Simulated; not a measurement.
# Te in [Kr] 4d10 5s1.5 5p4 6p0.5: an all-electron calculation

What are the levels of neutral tellurium, how large are its shells, and how does its energy divide?

Program: a radial shooting solver on a logarithmic mesh, Libxc functionals. Level of theory: scalar-relativistic Kohn-Sham, PBEsol, spin-polarised, spherical densities, finite nucleus; open shells are filled with parallel spins first. These are calculated values, not measurements, unless marked.

## Step 1: What is computed

- element: tellurium (Z = 52)
- charge: 0
- electrons: 52
- configuration: [Kr] 4d10 5s1.5 5p4 6p0.5
- nuclear rms radius: 4.7423 fm

In the logs a row gives level, spin channel, occupation and eigenvalue; Etot, Ekin, Encl (electron-nucleus), Eh (Hartree) and Exc are energies, all in hartree; err is the last residual, it the number of iterations.

## Step 2: The run

Settings of this run:

```text
Z 52
configuration [Kr] 4d10 5s1.5 5p4 6p0.5
relativity scalar-relativistic
functional pbe_sol,pbe_sol
spin polarised
nucleus finite rms 4.7423 fm
c 137.035999084
```

Command:

```sh
python run_ks.py task.json out
```

The same process makes all the runs of this session.

The log of the run:

```text
1s      1   1.0000       -1161.80778233
2s      1   1.0000        -178.28330940
2p      1   3.0000        -160.09133201
3s      1   1.0000         -35.57267803
3p      1   3.0000         -29.65879671
3d      1   5.0000         -20.70777117
4s      1   1.0000          -6.16123220
4p      1   3.0000          -4.32749118
4d      1   5.0000          -1.65919543
5s      1   1.0000          -0.69039954
5p      1   3.0000          -0.33837309
6p      1   0.5000          -0.03088841
1s      2   1.0000       -1161.80463774
2s      2   1.0000        -178.28181125
2p      2   3.0000        -160.08903711
3s      2   1.0000         -35.56994567
3p      2   3.0000         -29.65580637
3d      2   5.0000         -20.70498106
4s      2   1.0000          -6.15521697
4p      2   3.0000          -4.32083149
4d      2   5.0000          -1.64689592
5s      2   0.5000          -0.62598539
5p      2   1.0000          -0.27500895
6p      2   0.0000          -0.00645550
Etot -6791.119062063023
Ekin 7114.40409312193
Encl -16424.499958307006
Eh 2691.481186006744
Exc -172.50438288469135
err 4.472296522501065e-09
it 18
```

Wall time 0.42 s (1 thread of Intel Xeon Platinum 8259CL at 2.50GHz, shared host); peak memory 0.24 GiB.

Residual by iteration: 2.2e+00, 1.5e+00, 4.4e-02, 8.8e-03, 2.0e-03, 5.8e-04, 3.9e-04, 1.6e-04, 3.2e-05, 1.4e-05, 1.5e-05, 8.9e-07, 4.1e-07, 9.8e-08, 4.3e-08, 1.5e-08, 4.5e-09, 4.5e-09.

## Step 3: Orbitals and density

Radial moments (bohr):

```csv
level,occupation,energy (eV),<r>,outermost maximum (interpolated),90 % within,nodes
1s up,1,-31614,0.02782,0.0179,0.0500,0
1s down,1,-31614,0.02782,0.0179,0.0500,0
2s up,1,-4851.3,0.1199,0.101,0.185,1
2s down,1,-4851.3,0.1199,0.101,0.185,1
2p up,3,-4356.3,0.1048,0.0812,0.171,0
2p down,3,-4356.2,0.1048,0.0812,0.171,0
3s up,1,-967.98,0.3223,0.293,0.474,2
3s down,1,-967.91,0.3223,0.293,0.474,2
3p up,3,-807.06,0.3204,0.286,0.481,1
3p down,3,-806.98,0.3204,0.286,0.481,1
3d up,5,-563.49,0.2969,0.238,0.467,0
3d down,5,-563.41,0.2969,0.238,0.467,0
4s up,1,-167.66,0.7647,0.701,1.10,3
4s down,1,-167.49,0.7646,0.701,1.10,3
4p up,3,-117.76,0.8214,0.738,1.20,2
4p down,3,-117.58,0.8207,0.738,1.20,2
4d up,5,-45.149,0.9737,0.811,1.50,1
4d down,5,-44.814,0.9679,0.811,1.48,1
5s up,1,-18.787,2.049,1.79,2.99,4
5s down,0.5,-17.034,2.048,1.77,3.00,4
5p up,3,-9.208,2.520,2.12,3.75,3
5p down,1,-7.483,2.583,2.13,3.89,3
6p up,0.5,-0.841,10.25,9.32,14.9,4
```

Radial density 4πr²ρ:

| r (bohr) | 4πr²ρ (e/bohr) |
| --- | --- |
| 0.00134 | 3.004 |
| 0.00220 | 6.876 |
| 0.00364 | 15.03 |
| 0.00597 | 29.51 |
| 0.00981 | 49.68 |
| 0.0161 | 65.78 |
| 0.0265 | 63.89 |
| 0.0434 | 59.83 |
| 0.0713 | 82.48 |
| 0.117 | 75.18 |
| 0.192 | 64.55 |
| 0.316 | 60.89 |
| 0.523 | 22.94 |
| 0.859 | 23.94 |
| 1.41 | 6.836 |
| 2.32 | 2.874 |
| 3.80 | 0.5854 |
| 6.25 | 0.05277 |
| 10.3 | 0.05989 |
| 16.8 | 0.009269 |

Electron localisation function: r (bohr), ELF and a bar.

```
 0.000964  1.00 ##############################
  0.00158  1.00 ##############################
  0.00260  1.00 ##############################
  0.00427  1.00 ##############################
  0.00701  1.00 ##############################
   0.0115  0.99 ##############################
   0.0191  0.93 ############################
   0.0313  0.48 ##############
   0.0514  0.40 ############
   0.0844  0.75 #######################
    0.139  0.39 ############
    0.228  0.63 ###################
    0.374  0.57 #################
    0.614  0.49 ###############
     1.01  0.67 ####################
     1.65  0.29 #########
     2.74  0.74 ######################
     4.50  0.11 ###
     7.39  0.06 ##
     12.1  0.23 #######
```

Slater integrals of the outer shells (eV):

```csv
integral,shells,value
F0,"6p, 6p",2.397
F2,"6p, 6p",1.324
F0,"6p, 5p",3.044
F2,"6p, 5p",0.418
G0,"6p, 5p",0.067
G2,"6p, 5p",0.085
F0,"6p, 5s",3.067
G1,"6p, 5s",0.111
F0,"6p, 4d",3.116
F2,"6p, 4d",0.132
```

X-ray form factor f at sin θ/λ (1/Å): 0.05: 50.54, 0.15: 44.82, 0.25: 38.73, 0.4: 31.43, 0.6: 24.25, 1: 16.97, 1.5: 11.71.

## Step 4: Results

| quantity | value |
| --- | --- |
| total energy | -6791.11906 hartree |
| exchange-correlation share of it | 2.54 % |
| −T/E | 1.0476 |
| highest occupied level | 6p up, -0.841 eV |
| most extended occupied level | 6p up, <r> = 10.2 bohr |
| radius at density 0.001 e/bohr³ | 4.46 bohr |
| maxima of the radial density | 5 |

What this shows: The radial density shows 5 maxima for 6 occupied principal shells; where shells overlap, one shows as a shoulder or not at all. Relativity lifts −T/E to 1.048. This is not the tabulated ground configuration, so its levels and sizes aren't those of the ground state, and no measured value stands beside it.
